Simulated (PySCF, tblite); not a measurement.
# C5H5NSe: geometry, infrared bands and NMR shifts

Wanted: the infrared bands and NMR shifts of C5H5NSe (`CC#C[C@@H]([SeH])C#N`), by calculation.

Programs: tblite 0.8.0 and PySCF 2.14.0, with density-fitted response routines of our own. Each step states its level of theory. These are calculated values for one molecule in the gas phase, unless marked as measured. Atoms are numbered from 0 throughout.

## (1) Starting geometry

12 atoms, charge 0, multiplicity 1; geometry from: force field or distance geometry start.

Bonds of the start (Å): C0–C1 1.49, C1–C2 1.19, C2–C3 1.49, C3–Se4 1.96, C3–C5 1.46, C5–N6 1.14, C0–H7 1.12, C0–H8 1.13, C0–H9 1.10, C3–H10 1.09, Se4–H11 1.54.

## (2) Relaxing the molecule with GFN2-xTB

Job settings and geometry (Å):

```
{"job": {"kind": "relax", "xc": "GFN2-xTB", "basis": "xTB"}, "charge": 0, "multiplicity": 1}
C      2.664800     0.009200     0.237000
C      1.186400    -0.017600     0.099700
C     -0.001600    -0.054800    -0.012600
C     -1.485700    -0.072600    -0.169400
Se    -2.204300    -0.948900     1.435000
C     -1.969400     1.303700    -0.259900
N     -2.320700     2.387800    -0.324400
H      2.895200    -0.560300     1.169000
H      3.037600     1.068600     0.310800
H      3.089500    -0.425200    -0.674900
H     -1.743800    -0.600000    -1.083700
H     -3.147000    -2.090500     1.012200
```

Started as:

```bash
$ OMP_NUM_THREADS=1 python probes_run.py task.json out
```

This one command runs all jobs of the session in turn.

Log:

```text
step      E/eV     max force
  0    -522.97972    1.764
  1    -523.02078    4.032
  2    -523.17048    0.819
  3    -523.19223    1.584
  4    -523.20614    1.643
  5    -523.22598    0.428
  6    -523.24063    0.410
  7    -523.26443    0.786
  8    -523.27573    0.591
  9    -523.28821    0.274
 10    -523.29890    0.433
 11    -523.30826    0.488
 12    -523.31270    0.245
 13    -523.31463    0.109
 14    -523.31571    0.180
 15    -523.31645    0.153
 16    -523.31686    0.066
 17    -523.31708    0.047
 18    -523.31723    0.055
 19    -523.31737    0.056
 20    -523.31755    0.056
 21    -523.31780    0.056
 22    -523.31807    0.071
 23    -523.31827    0.057
 24    -523.31839    0.028
 25    -523.31848    0.028
 26    -523.31857    0.044
 27    -523.31865    0.042
 28    -523.31870    0.026
 29    -523.31876    0.023
 30    -523.31883    0.041
 31    -523.31892    0.048
 32    -523.31901    0.034
 33    -523.31910    0.030
 34    -523.31921    0.045
 35    -523.31936    0.059
 36    -523.31948    0.052
 37    -523.31956    0.027
 38    -523.31962    0.029
 39    -523.31972    0.058
 40    -523.31988    0.077
 41    -523.32006    0.071
 42    -523.32019    0.033
 43    -523.32028    0.025
 44    -523.32038    0.058
 45    -523.32052    0.083
 46    -523.32072    0.080
 47    -523.32097    0.055
 48    -523.32133    0.071
 49    -523.32193    0.153
 50    -523.32293    0.252
 51    -523.32404    0.270
 52    -523.32175    0.288
 53    -523.32538    0.088
 54    -523.32583    0.062
 55    -523.32677    0.214
 56    -523.32814    0.164
 57    -523.32959    0.160
 58    -523.33634    0.090
 59    -523.33759    0.098
 60    -523.33889    0.118
 61    -523.33982    0.139
 62    -523.34146    0.085
 63    -523.34498    0.089
 64    -523.34791    0.129
 65    -523.35071    0.140
 66    -523.35272    0.125
 67    -523.35522    0.189
 68    -523.35664    0.120
 69    -523.35887    0.091
 70    -523.36017    0.123
 71    -523.36067    0.071
 72    -523.36099    0.058
 73    -523.36126    0.042
 74    -523.36148    0.042
 75    -523.36166    0.067
 76    -523.36186    0.064
 77    -523.36210    0.040
 78    -523.36229    0.044
 79    -523.36246    0.057
 80    -523.36267    0.073
 81    -523.36293    0.072
 82    -523.36313    0.035
 83    -523.36321    0.014
 84    -523.36323    0.012
 85    -523.36324    0.008
```

The steps of the relaxation: (not every step is listed)

| step | energy from step 0 (eV) | largest force (eV/Å) |
| --- | --- | --- |
| 0 | 0.0000 | 1.7643 |
| 1 | -0.0411 | 4.0325 |
| 2 | -0.1908 | 0.8186 |
| 3 | -0.2125 | 1.5841 |
| 4 | -0.2264 | 1.6426 |
| 5 | -0.2463 | 0.4283 |
| 6 | -0.2609 | 0.4099 |
| 7 | -0.2847 | 0.7856 |
| 8 | -0.2960 | 0.5906 |
| 15 | -0.3367 | 0.1527 |
| 22 | -0.3383 | 0.0711 |
| 29 | -0.3390 | 0.0229 |
| 36 | -0.3398 | 0.0516 |
| 43 | -0.3406 | 0.0248 |
| 50 | -0.3432 | 0.2524 |
| 57 | -0.3499 | 0.1605 |
| 64 | -0.3682 | 0.1292 |
| 71 | -0.3809 | 0.0707 |
| 78 | -0.3826 | 0.0444 |
| 80 | -0.3829 | 0.0731 |
| 81 | -0.3832 | 0.0716 |
| 82 | -0.3834 | 0.0350 |
| 83 | -0.3835 | 0.0136 |
| 84 | -0.3835 | 0.0121 |
| 85 | -0.3835 | 0.0078 |

Distances of close pairs at the start and the end, largest changes first:

| bond | before (Å) | after (Å) | change (Å) |
| --- | --- | --- | --- |
| Se4–H11 | 1.540 | 1.452 | -0.088 |
| C3–Se4 | 1.964 | 2.043 | +0.079 |
| C2–C3 | 1.492 | 1.441 | -0.051 |
| C0–C1 | 1.485 | 1.442 | -0.043 |
| C0–H8 | 1.126 | 1.089 | -0.036 |
| C0–H7 | 1.116 | 1.090 | -0.027 |
| C3–C5 | 1.462 | 1.437 | -0.024 |
| C3–H10 | 1.087 | 1.096 | +0.010 |

The end geometry stands in the next job.

## (3) Vibrational analysis with GFN2-xTB

Job settings and geometry (Å):

```
{"job": {"kind": "ir", "xc": "GFN2-xTB", "basis": "xTB"}, "charge": 0, "multiplicity": 1}
C      2.679365     0.078215     0.233853
C      1.249195    -0.038314     0.086262
C      0.063292    -0.148662    -0.063031
C     -1.368171    -0.243919    -0.203389
Se    -2.150547    -1.302648     1.359516
C     -1.975779     1.058408    -0.190776
N     -2.463077     2.092410    -0.167906
H      3.001256    -0.450918     1.130300
H      2.956111     1.127979     0.323821
H      3.181381    -0.350785    -0.632760
H     -1.650146    -0.797019    -1.106955
H     -3.521681    -1.025434     0.969757
```

Log:

```text
mode    cm-1     km/mol
  1       2.8      0.02
  2      68.4      0.73
  3      99.9      4.70
  4     123.3      5.55
  5     133.2     14.36
  6     241.6      2.91
  7     250.3      4.71
  8     310.6      2.06
  9     325.4      0.77
 10     406.6      2.04
 11     516.0      1.96
 12     597.5      2.08
 13     675.7     12.59
 14     804.7      5.47
 15     986.1      3.46
 16    1017.9     15.55
 17    1022.0      8.71
 18    1043.8      7.31
 19    1153.7      7.26
 20    1249.9     18.16
 21    1387.0      6.59
 22    1444.9      6.98
 23    1445.8      7.12
 24    2022.7    364.73
 25    2385.6    119.47
 26    2394.7    140.79
 27    2887.8      4.52
 28    3008.4     14.12
 29    3010.0     14.68
 30    3015.7     17.00
```

Which atoms move in the most intense modes:

| cm⁻¹ | km/mol | atoms |
| --- | --- | --- |
| 133 | 14.4 | H11 69 %, N6 13 % |
| 1018 | 15.6 | H7 29 %, H9 26 %, C0 16 %, H10 14 % |
| 1250 | 18.2 | C3 41 %, C2 17 %, C1 17 % |
| 2023 | 364.7 | H11 99 % |
| 2386 | 119.5 | C5 34 %, N6 23 %, C1 22 %, C2 20 % |
| 2395 | 140.8 | C1 28 %, C2 28 %, C5 26 %, N6 17 % |
| 3010 | 14.7 | H9 36 %, H8 35 %, H7 21 % |
| 3016 | 17.0 | H8 57 %, H7 23 %, H9 17 % |

## (4) NMR shieldings: PBE0/pcSseg-1

The job, as its differences from that of step 3:

```diff
@@ -1,2 +1,2 @@
-{"job": {"kind": "ir", "xc": "GFN2-xTB", "basis": "xTB"}, "charge": 0, "multiplicity": 1}
+{"job": {"kind": "nmr", "xc": "PBE0", "basis": "pcSseg-1"}, "charge": 0, "multiplicity": 1}
 C      2.679365     0.078215     0.233853
```

Method: GIAO PBE0/pcSseg-1 NMR shielding, non-relativistic, gas phase.

Log:

```text
coarse grid: 50712 points
cycle   1  E = -2648.8038315115  dE = -1.546e-02  |g| = 8.312e-01  |ddm| = 3.861e+00
cycle   2  E = -2648.6160959057  dE =  1.877e-01  |g| = 1.127e+00  |ddm| = 1.434e+00
cycle   3  E = -2648.8325640015  dE = -2.165e-01  |g| = 4.765e-01  |ddm| = 1.161e+00
cycle   4  E = -2648.8798185419  dE = -4.725e-02  |g| = 8.758e-02  |ddm| = 3.579e-01
cycle   5  E = -2648.8809410878  dE = -1.123e-03  |g| = 4.516e-02  |ddm| = 1.055e-01
cycle   6  E = -2648.8814011991  dE = -4.601e-04  |g| = 1.042e-02  |ddm| = 3.797e-02
cycle   7  E = -2648.8814282140  dE = -2.701e-05  |g| = 1.535e-03  |ddm| = 1.225e-02
cycle   8  E = -2648.8814287490  dE = -5.350e-07  |g| = 4.338e-04  |ddm| = 2.127e-03
final grid: 106968 points
cycle   9  E = -2648.8814275737  dE =  3.042e-08  |g| = 6.038e-04  |ddm| = 1.607e-03
cycle  10  E = -2648.8814273545  dE =  2.192e-07  |g| = 1.179e-03  |ddm| = 1.232e-03
cycle  11  E = -2648.8814276444  dE = -2.899e-07  |g| = 2.211e-04  |ddm| = 8.799e-04
cycle  12  E = -2648.8814276553  dE = -1.095e-08  |g| = 2.988e-05  |ddm| = 1.593e-04
cycle  13  E = -2648.8814276556  dE = -2.083e-10  |g| = 5.609e-06  |ddm| = 2.497e-05
converged SCF energy = -2648.8814276556

GIAO shielding tensors (ppm)
atom      isotropic    diamagn.    paramagn.     s11        s22        s33       span
  0 C      182.069     253.808     -71.739    174.115    174.658    197.433     23.317
  1 C       92.139     265.261    -173.123     11.411     13.451    251.554    240.143
  2 C      112.109     259.753    -147.644     24.202     32.093    280.034    255.832
  3 C      170.819     244.085     -73.266    151.359    172.856    188.242     36.883
  4 Se    1429.730    2996.225   -1566.494    625.144   1373.670   2290.377   1665.234
  5 C       65.647     261.610    -195.963    -59.110    -43.112    299.161    358.271
  6 N      -37.626     339.562    -377.188   -196.257   -170.670    254.050    450.307
  7 H       29.622      28.419       1.203     24.351     28.113     36.402     12.051
  8 H       29.561      28.965       0.596     24.326     27.867     36.491     12.165
  9 H       29.636      28.365       1.271     24.368     27.705     36.834     12.466
 10 H       27.070      27.424      -0.355     21.952     25.798     33.458     11.506
 11 H       27.938      28.512      -0.575     19.576     25.347     38.890     19.313
```

It took 50 s on 1 thread of AMD EPYC, shared host; peak memory 0.87 GiB.

Shifts follow as δ = σ(reference) − σ, with reference shieldings (ppm) from runs at the same level and on the same kind of geometry: 1H TMS 31.72, 13C TMS 186.9, 15N NH3 267.7, 77Se Me2Se 1758. The references are single molecules in the gas phase, so shifts against H2O, NH3, PH3, H3PO4 or CFCl3 are not on the usual liquid scales and can be off by tens of ppm. Atoms listed in one row are averaged.

| atoms | environment | σ (ppm) | δ (ppm) |
| --- | --- | --- | --- |
| C5 | nitrile carbon | 65.6 | 121.3 |
| C1 | alkyne carbon | 92.1 | 94.8 |
| C2 | alkyne carbon | 112.1 | 74.8 |
| C3 | sp3 CH bonded to Se, α to a nitrile | 170.8 | 16.1 |
| C0 | propargylic methyl carbon | 182.1 | 4.9 |
| H10 | hydrogen on an sp3 CH bonded to Se, α to a nitrile | 27.07 | 4.65 |
| H11 | hydrogen on a selenium bonded to C | 27.94 | 3.78 |
| H7, H8, H9 | hydrogen on a propargylic methyl carbon | 29.61 | 2.11 |
| Se4 | selenium bonded to C, H | 1430 | 329 |
| N6 | nitrile nitrogen | -37.6 | 305.4 |

The run also stored atomic charges by several schemes (e):

| atoms | Mulliken | IAO | Hirshfeld | ESP fit |
| --- | --- | --- | --- | --- |
| C0 | -0.18 | -0.44 | -0.09 | -0.62 |
| C1 | -0.22 | 0.00 | -0.02 | 0.13 |
| C2 | 0.11 | -0.09 | -0.07 | 0.07 |
| C3 | -0.44 | -0.23 | 0.00 | -0.82 |
| Se4 | -0.03 | 0.04 | 0.03 | -0.05 |
| C5 | 0.19 | 0.14 | 0.07 | 0.62 |
| N6 | -0.23 | -0.23 | -0.21 | -0.49 |

Mayer bond orders: C0–C1 1.23, C1–C2 2.53, C2–C3 0.99, C3–Se4 1.02, C3–C5 0.96, C5–N6 3.04.

The fields below are evaluated on a grid from the run's orbitals.

Frontier orbitals at PBE0/pcSseg-1, with the share of their density that lies nearest to each atom:

| orbital | energy (eV) | lies on |
| --- | --- | --- |
| HOMO | -7.18 | Se4 81 %; H11 10 % |
| LUMO | -1.45 | Se4 44 %; C3 18 %; N6 8 % |

ELF in a plane through or near 5 of the atoms.

Values, 10 rows by 14 columns:
```
0.00 0.00 0.00 0.00 0.00 0.00 0.00 0.00 0.00 0.00 0.00 0.00 0.00 0.00
0.00 0.00 0.00 0.00 0.00 0.00 0.00 0.00 0.03 0.46 0.46 0.02 0.00 0.00
0.00 0.00 0.00 0.00 0.00 0.00 0.00 0.01 0.36 0.91 0.95 0.49 0.00 0.00
0.00 0.00 0.09 0.98 0.92 0.01 0.15 0.01 0.58 0.82 0.70 0.32 0.00 0.00
0.00 0.00 0.24 0.99 0.96 0.22 0.67 0.28 0.28 0.63 0.45 0.03 0.00 0.00
0.00 0.00 0.05 0.68 0.60 0.66 0.84 0.57 0.27 0.29 0.21 0.67 0.03 0.00
0.00 0.00 0.22 0.99 0.96 0.07 0.48 0.07 0.42 0.57 0.62 0.99 0.45 0.00
0.00 0.00 0.00 0.14 0.08 0.00 0.01 0.03 0.72 0.27 0.57 0.26 0.02 0.00
0.00 0.00 0.00 0.00 0.00 0.00 0.00 0.01 0.43 0.73 0.39 0.03 0.00 0.00
0.00 0.00 0.00 0.00 0.00 0.00 0.00 0.00 0.00 0.01 0.00 0.00 0.00 0.00
```
The map spans 12.3 Å across and 9.5 Å up, centred on the molecule. Atoms in the plane (x, y in Å): Se4 (2.2, -1.6), N6 (2.4, 2.1), H7 (-3.0, -0.9), H8 (-3.0, 0.9), H11 (3.6, -1.1).

On the surface of density 0.002 e/bohr³ the electrostatic potential runs from -1.72 V near N6 to 1.44 V near H10.

## (5) Results

| quantity | value |
| --- | --- |
| strongest single infrared mode (GFN2-xTB) | 2023 cm⁻¹, 365 km/mol |
| zero-point energy (GFN2-xTB) | 48.7 kcal/mol |
| 13C shifts against TMS (PBE0/pcSseg-1) | 121.3, 94.8, 74.8, 16.1, 4.9 ppm |
| 1H shifts against TMS (PBE0/pcSseg-1, means over atoms taken as alike) | 4.65, 3.78, 2.11 ppm |
| 77Se shifts against Me2Se (PBE0/pcSseg-1) | 329 ppm |
| 15N shifts against NH3 (PBE0/pcSseg-1) | 305.4 ppm |
| surface potential, least and greatest | -1.72 V and 1.44 V |

What this shows: Relaxing lowered the energy by 0.384 eV in 85 steps; the close pair that moved most is Se4–H11, from 1.540 to 1.452 Å. No mode is imaginary among the 30: a minimum at this level. The strongest single mode, at 2023 cm⁻¹, moves mainly H11. GFN2-xTB is a fitted tight-binding method: band positions and strengths are rough. Its intensities can rank the bands wrongly. The most deshielded carbon is C5 (nitrile carbon), at 121.3 ppm: typical of a nitrile. At PBE0/pcSseg-1: Shielding is most anisotropic at Se4 (span 1665 ppm, paramagnetic term -1566 ppm). At PBE0/pcSseg-1, counted by nearest atom on the grid, the HOMO lies on Se4 81 %; H11 10 %, the LUMO on Se4 44 %; C3 18 %. Spin-orbit coupling is left out, which matters for shieldings and couplings at and beside the heavy atoms.
